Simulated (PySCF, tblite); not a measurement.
# CH11GeNSi2: geometry, infrared bands and NMR shifts

Wanted: the infrared bands and NMR shifts of CH11GeNSi2 (`N[SiH2][C@H]([SiH3])[GeH3]`), by calculation.

Computed with tblite 0.8.0 and PySCF 2.14.0, with density-fitted response routines of our own, on a single molecule in the gas phase. Atoms count from 0, in the outputs and in this text.

## (1) Starting geometry

16 atoms, charge 0, multiplicity 1; geometry from: force field or distance geometry start.

Bonds of the start (Å): N0–Si1 1.78, Si1–C2 1.85, C2–Si3 1.85, C2–Ge4 1.93, N0–H5 1.05, N0–H6 1.05, Si1–H7 1.48, Si1–H8 1.46, C2–H9 1.13, Si3–H10 1.48, Si3–H11 1.47, Si3–H12 1.48, Ge4–H13 1.55, Ge4–H14 1.56, Ge4–H15 1.55.

## (2) Geometry optimisation with GFN2-xTB

The job: settings as JSON, then the geometry in Å.

```
{"job": {"kind": "relax", "xc": "GFN2-xTB", "basis": "xTB"}, "charge": 0, "multiplicity": 1}
N      1.850600    -1.291300    -0.071300
Si     1.130700     0.010100     0.913100
C     -0.563700     0.498300     0.366700
Si    -1.758400    -0.917800     0.325400
Ge    -0.385100     1.389900    -1.333100
H      2.348000    -1.923400     0.596500
H      2.511700    -0.894800    -0.790000
H      1.065300    -0.379600     2.341200
H      1.987600     1.190600     0.809500
H     -0.938200     1.239800     1.126600
H     -2.493400    -0.924100     1.613900
H     -2.715600    -0.678200    -0.764300
H     -1.092200    -2.223800     0.147500
H      0.570400     2.597200    -1.120200
H     -1.745100     1.959300    -1.851400
H      0.220000     0.356700    -2.321500
```

Launch:

```console
$ OMP_NUM_THREADS=1 python probes_run.py task.json out
```

One launch serves the whole session: the jobs run in the order shown.

Standard output:

```text
step      E/eV     max force
  0    -436.22450    1.655
  1    -436.38007    0.830
  2    -436.44676    0.560
  3    -436.47993    0.735
  4    -436.52314    0.459
  5    -436.54156    0.330
  6    -436.55895    0.340
  7    -436.57058    0.439
  8    -436.58409    0.374
  9    -436.59473    0.343
 10    -436.60096    0.219
 11    -436.60471    0.181
 12    -436.60862    0.194
 13    -436.61270    0.165
 14    -436.61629    0.146
 15    -436.61872    0.118
 16    -436.62046    0.110
 17    -436.62253    0.132
 18    -436.62537    0.174
 19    -436.62870    0.184
 20    -436.63185    0.157
 21    -436.63424    0.125
 22    -436.63593    0.097
 23    -436.63752    0.106
 24    -436.63963    0.120
 25    -436.64276    0.152
 26    -436.64736    0.196
 27    -436.65236    0.176
 28    -436.65598    0.129
 29    -436.65843    0.128
 30    -436.66110    0.174
 31    -436.66418    0.215
 32    -436.66806    0.153
 33    -436.67143    0.114
 34    -436.67276    0.104
 35    -436.67462    0.128
 36    -436.67716    0.135
 37    -436.68097    0.123
 38    -436.68284    0.334
 39    -436.68541    0.160
 40    -436.68736    0.090
 41    -436.68909    0.121
 42    -436.68977    0.074
 43    -436.69085    0.091
 44    -436.69196    0.123
 45    -436.69260    0.101
 46    -436.69322    0.062
 47    -436.69393    0.057
 48    -436.69490    0.073
 49    -436.69608    0.102
 50    -436.69735    0.112
 51    -436.69860    0.092
 52    -436.70000    0.082
 53    -436.70156    0.114
 54    -436.70308    0.131
 55    -436.70438    0.098
 56    -436.70546    0.114
 57    -436.70609    0.073
 58    -436.70681    0.073
 59    -436.70728    0.077
 60    -436.70770    0.069
 61    -436.70815    0.053
 62    -436.70864    0.053
 63    -436.70901    0.053
 64    -436.70924    0.048
 65    -436.70945    0.046
 66    -436.70977    0.049
 67    -436.71020    0.047
 68    -436.71060    0.043
 69    -436.71084    0.033
 70    -436.71098    0.030
 71    -436.71113    0.028
 72    -436.71137    0.038
 73    -436.71177    0.051
 74    -436.71231    0.047
 75    -436.71278    0.045
 76    -436.71313    0.043
 77    -436.71341    0.044
 78    -436.71377    0.044
 79    -436.71430    0.045
 80    -436.71514    0.056
 81    -436.71575    0.046
 82    -436.71637    0.064
 83    -436.71683    0.047
 84    -436.71751    0.041
 85    -436.71770    0.039
 86    -436.71831    0.042
 87    -436.71866    0.045
 88    -436.71918    0.054
 89    -436.71944    0.035
 90    -436.71955    0.022
 91    -436.71961    0.019
 92    -436.71969    0.023
 93    -436.71980    0.024
 94    -436.71991    0.023
 95    -436.71996    0.014
 96    -436.71997    0.009
```

Relaxation path: (not every step is listed)

```csv
step,energy from step 0 (eV),largest force (eV/Å)
0,0.0000,1.6555
1,-0.1556,0.8300
2,-0.2223,0.5602
3,-0.2554,0.7351
4,-0.2986,0.4588
5,-0.3171,0.3297
6,-0.3345,0.3396
7,-0.3461,0.4387
8,-0.3596,0.3738
16,-0.3960,0.1102
24,-0.4151,0.1195
32,-0.4436,0.1526
40,-0.4629,0.0903
48,-0.4704,0.0732
56,-0.4810,0.1145
64,-0.4847,0.0481
72,-0.4869,0.0382
80,-0.4906,0.0559
88,-0.4947,0.0537
91,-0.4951,0.0191
92,-0.4952,0.0229
93,-0.4953,0.0244
94,-0.4954,0.0233
95,-0.4955,0.0136
96,-0.4955,0.0088
```

Close pairs (by a distance rule), those that changed most:

```csv
bond,before (Å),after (Å),change (Å)
N0–Si1,1.784,1.720,-0.063
Ge4–H14,1.563,1.503,-0.060
Si1–C2,1.846,1.900,+0.054
Ge4–H15,1.553,1.502,-0.050
Ge4–H13,1.554,1.506,-0.048
N0–H6,1.054,1.008,-0.046
C2–Si3,1.853,1.899,+0.046
N0–H5,1.045,1.006,-0.039
```

The final coordinates are the input of the step that follows.

## (3) Vibrational analysis with GFN2-xTB

The job: settings as JSON, then the geometry in Å.

```
{"job": {"kind": "ir", "xc": "GFN2-xTB", "basis": "xTB"}, "charge": 0, "multiplicity": 1}
N      1.830742    -1.142118     0.148024
Si     1.144312     0.072459     1.154535
C     -0.526354     0.525384     0.369951
Si    -1.775695    -0.903780     0.328680
Ge    -0.271313     1.271415    -1.429530
H      2.688046    -1.583836     0.435744
H      1.843662    -0.984700    -0.847577
H      0.977449    -0.550776     2.469315
H      1.945734     1.304768     1.302901
H     -0.953672     1.324296     0.980397
H     -2.013927    -1.372629     1.697695
H     -3.047885    -0.429604    -0.235129
H     -1.271421    -1.999303    -0.500911
H      0.730421     2.396379    -1.448604
H     -1.539788     1.822289    -2.018485
H      0.232090     0.258701    -2.418416
```

Standard output:

```text
mode    cm-1     km/mol
  1      46.8      0.66
  2     114.3      0.04
  3     123.1      0.12
  4     124.6      0.01
  5     142.7      0.32
  6     153.6      0.98
  7     210.5     12.18
  8     270.8      6.91
  9     430.7     30.83
 10     479.5     27.95
 11     480.2      6.57
 12     502.1     15.33
 13     517.8     66.53
 14     534.2    104.29
 15     561.5     47.31
 16     610.6     92.80
 17     716.5    234.28
 18     750.8     91.19
 19     772.8    259.96
 20     778.2    280.21
 21     787.8    314.58
 22     799.0    265.20
 23     806.8    383.35
 24     839.0    164.59
 25     843.1    331.87
 26     865.7    101.61
 27     876.3     93.81
 28     911.8    215.11
 29    1062.4     58.49
 30    1074.5     62.51
 31    1517.5     60.53
 32    1906.2    206.84
 33    1994.3    447.60
 34    2010.5    457.56
 35    2127.4    445.69
 36    2197.6    359.48
 37    2229.0    122.09
 38    2249.5    372.93
 39    2252.7    466.74
 40    2922.0     50.31
 41    3464.0      1.71
 42    3508.6      1.59
```

Which atoms move in the most intense modes:

```csv
cm⁻¹,km/mol,atoms
807,383.4,"H13 18 %, H15 16 %, H14 16 %, H5 10 %"
843,331.9,"H6 20 %, C2 15 %, Si1 14 %, N0 12 %"
1994,447.6,"H13 51 %, H14 32 %, H15 15 %"
2010,457.6,"H15 59 %, H14 39 %"
2127,445.7,H8 95 %
2198,359.5,H11 96 %
2250,372.9,"H7 59 %, H12 30 %"
2253,466.7,"H12 67 %, H7 25 %"
```

## (4) Shielding tensors: PBE0/pcSseg-1

Same as in step 3 but for these lines:

```diff
@@ -1,2 +1,2 @@
-{"job": {"kind": "ir", "xc": "GFN2-xTB", "basis": "xTB"}, "charge": 0, "multiplicity": 1}
+{"job": {"kind": "nmr", "xc": "PBE0", "basis": "pcSseg-1"}, "charge": 0, "multiplicity": 1}
 N      1.830742    -1.142118     0.148024
```

Level: GIAO PBE0/pcSseg-1 NMR shielding, non-relativistic, gas phase.

Standard output:

```text
coarse grid: 57736 points
cycle   1  E = -2754.5125226919  dE = -5.537e-01  |g| = 9.617e-01  |ddm| = 3.615e+00
cycle   2  E = -2754.4529287504  dE =  5.959e-02  |g| = 1.042e+00  |ddm| = 1.207e+00
cycle   3  E = -2754.5977442722  dE = -1.448e-01  |g| = 1.257e-01  |ddm| = 8.389e-01
cycle   4  E = -2754.6011744032  dE = -3.430e-03  |g| = 4.793e-02  |ddm| = 1.522e-01
cycle   5  E = -2754.6015639910  dE = -3.896e-04  |g| = 5.713e-03  |ddm| = 4.068e-02
cycle   6  E = -2754.6015695948  dE = -5.604e-06  |g| = 1.811e-03  |ddm| = 6.528e-03
final grid: 118184 points
cycle   7  E = -2754.6015583468  dE =  6.519e-07  |g| = 2.521e-03  |ddm| = 4.265e-03
cycle   8  E = -2754.6015565560  dE =  1.791e-06  |g| = 3.706e-03  |ddm| = 5.421e-03
cycle   9  E = -2754.6015598608  dE = -3.305e-06  |g| = 1.629e-04  |ddm| = 3.268e-03
cycle  10  E = -2754.6015598682  dE = -7.422e-09  |g| = 2.378e-05  |ddm| = 2.259e-04
cycle  11  E = -2754.6015598683  dE = -9.732e-11  |g| = 4.348e-06  |ddm| = 2.187e-05
converged SCF energy = -2754.6015598683

GIAO shielding tensors (ppm)
atom      isotropic    diamagn.    paramagn.     s11        s22        s33       span
  0 N      258.737     318.299     -59.562    229.233    252.642    294.335     65.103
  1 Si     378.016     879.959    -501.943    351.995    359.522    422.531     70.537
  2 C      203.499     260.465     -56.966    189.565    198.550    222.381     32.815
  3 Si     417.045     879.967    -462.922    382.403    397.236    471.495     89.093
  4 Ge    1555.122    2756.983   -1201.861   1453.362   1502.175   1709.829    256.467
  5 H       31.703      29.667       2.036     23.911     26.538     44.660     20.749
  6 H       31.631      33.314      -1.682     22.489     31.485     40.920     18.431
  7 H       26.761      29.582      -2.821     23.652     24.361     32.270      8.618
  8 H       26.442      29.563      -3.121     22.760     24.363     32.205      9.445
  9 H       32.603      32.761      -0.158     26.619     28.646     42.544     15.926
 10 H       27.391      29.185      -1.793     23.406     25.043     33.725     10.319
 11 H       27.569      29.346      -1.778     23.346     25.896     33.464     10.117
 12 H       27.454      29.601      -2.147     23.735     26.289     32.338      8.603
 13 H       27.833      29.862      -2.029     20.944     22.733     39.820     18.876
 14 H       27.855      29.768      -1.913     20.827     22.727     40.012     19.184
 15 H       28.105      30.789      -2.685     21.476     24.001     38.837     17.361
```

Wall time 46 s (1 thread of Arm Neoverse V1, shared host); peak memory 0.76 GiB.

Shifts follow as δ = σ(reference) − σ, with reference shieldings (ppm) from runs at the same level and on the same kind of geometry: 1H TMS 31.72, 13C TMS 186.9, 29Si TMS 349.2, 15N NH3 267.7, 73Ge GeMe4 1331. The references are single molecules in the gas phase, so shifts against H2O, NH3, PH3, H3PO4 or CFCl3 are not on the usual liquid scales and can be off by tens of ppm. Atoms listed in one row are averaged.

```csv
atoms,environment,σ (ppm),δ (ppm)
C2,sp3 CH bonded to Ge and 2 Si,203.5,-16.6
H8,"hydrogen on a silicon bonded to C, N",26.44,5.27
H7,"hydrogen on a silicon bonded to C, N",26.76,4.96
"H10, H11, H12",hydrogen on a silicon bonded to C,27.47,4.25
"H13, H14, H15",hydrogen on a germanium bonded to C,27.93,3.79
"H5, H6",hydrogen on a nitrogen bonded to Si,31.67,0.05
H9,hydrogen on an sp3 CH bonded to Ge and 2 Si,32.60,-0.89
N0,"nitrogen bonded to Si, 2 H",258.7,9.0
Si1,"silicon bonded to C, N, 2 H",378.0,-28.9
Si3,"silicon bonded to C, 3 H",417.0,-67.9
Ge4,"germanium bonded to C, 3 H",1555,-224
```

The run also stored atomic charges by several schemes (e):

```csv
atoms,Mulliken,IAO,Hirshfeld,ESP fit
N0,-0.64,-0.84,-0.31,-0.96
Si1,0.80,0.90,0.35,0.62
C2,-1.07,-0.90,-0.27,-0.48
Si3,0.53,0.60,0.30,0.35
Ge4,0.20,0.46,0.30,0.23
```

Mayer bond orders: N0–Si1 1.03, Si1–C2 0.86, C2–Si3 0.86, C2–Ge4 0.93.

The fields below are evaluated on a grid from the run's orbitals.

Frontier orbitals at PBE0/pcSseg-1, with the share of their density that lies nearest to each atom:

```csv
orbital,energy (eV),lies on
HOMO,-7.42,"N0 59 %; H8 15 %; H5, H6 about 7 % each"
LUMO,0.39,"Si1 11 %; H5, H7, H8 about 10 % each; H6, H14 about 8 % each"
```

ELF in a plane through or near 4 of the atoms.

Ten even steps from ' ' (0.00) to '@' (1.00):
```
                                                        
                                                        
                            ....                        
                        --##%%##++..                    
                      ..++%%@@@@##::..::==++::          
                        ==%%%%##==--==##@@@@%%..        
                        ..====..++--++@@@@@@@@**        
                          ::::==****::@@@@@@@@**        
            ..--==++--....--++::....--**%%%%++          
            ..++%%%%++::==****####==..                  
            ..--##**--::++****##%%++::..::--..          
                ::----..::==##%%--..==%%@@@@@@##        
                ......    ..--..**##::@@@@@@@@@@::      
                ....      ::++++::..--%%@@@@@@##        
                          ##@@@@@@@@==::==++==..        
                        ..%%@@@@@@@@++..                
                          ##@@@@@@@@==                  
                            ::++++::                    
                                                        
                                                        
```
The map spans 11.1 Å across and 10.9 Å up, centred on the molecule. Atoms in the plane (x, y in Å): Si3 (1.3, -1.6), Ge4 (1.1, 1.6), H11 (2.7, -1.4), H14 (2.6, 1.8).

log10 of the density (e/Å³) in the same plane.

Ten even steps from ' ' (-4.0) to '@' (2.7):
```
                                                        
                            ......                      
                      ....::::::::::......              
                    ..::::----------::::::....          
                  ....::--==========--------::..        
              ......::::--==++++++++========--::..      
          ....::::::::----==++**##**++++++++==::....    
        ..::::------------==++##@@##++++++++==::....    
        ..::--==============++++**++++======--::..      
      ..::--==++++++++++++++++++++++====----::....      
      ..::--==++++++++++++++++++++++======----::....    
        ..::--====++++====++++++++++++++++====--::..    
        ..::::--==============++####++++**++==--::..    
          ..::------------====++****++++++====--::..    
          ....::::::::::--====++++++======--::::..      
            ..........::::--==++++++==----::::..        
                    ....::----====----::::....          
                        ..::::::::::::....              
                            ..........                  
                                                        
```
The map spans 11.1 Å across and 10.9 Å up, centred on the molecule. Atoms in the plane (x, y in Å): Si3 (1.3, -1.6), Ge4 (1.1, 1.6), H11 (2.7, -1.4), H14 (2.6, 1.8).

On the surface of density 0.002 e/bohr³ the electrostatic potential runs from -1.17 V near N0 to 1.47 V near H5.

## (5) What came out

| quantity | value |
| --- | --- |
| strongest single infrared mode (GFN2-xTB) | 2253 cm⁻¹, 467 km/mol |
| zero-point energy (GFN2-xTB) | 65.1 kcal/mol |
| 13C shifts against TMS (PBE0/pcSseg-1) | -16.6 ppm |
| 1H shifts against TMS (PBE0/pcSseg-1, means over atoms taken as alike) | 5.27, 4.96, 4.25, 3.79, 0.05, -0.89 ppm |
| 15N shifts against NH3 (PBE0/pcSseg-1) | 9.0 ppm |
| 29Si shifts against TMS (PBE0/pcSseg-1) | -28.9, -67.9 ppm |
| 73Ge shifts against GeMe4 (PBE0/pcSseg-1) | -224 ppm |
| surface potential, least and greatest | -1.17 V and 1.47 V |

Over 96 steps the energy fell by 0.495 eV; of the close pairs, N0–Si1 changed most, 1.784 to 1.720 Å. All 42 modes are real, so the xTB geometry is a minimum. Unscaled tight-binding wavenumbers are off by several per cent, some by more. Its intensities can rank the bands wrongly. At PBE0/pcSseg-1: Shielding is most anisotropic at Ge4 (span 256 ppm, paramagnetic term -1202 ppm). Spin-orbit coupling is left out, which matters for shieldings and couplings at and beside the heavy atoms.
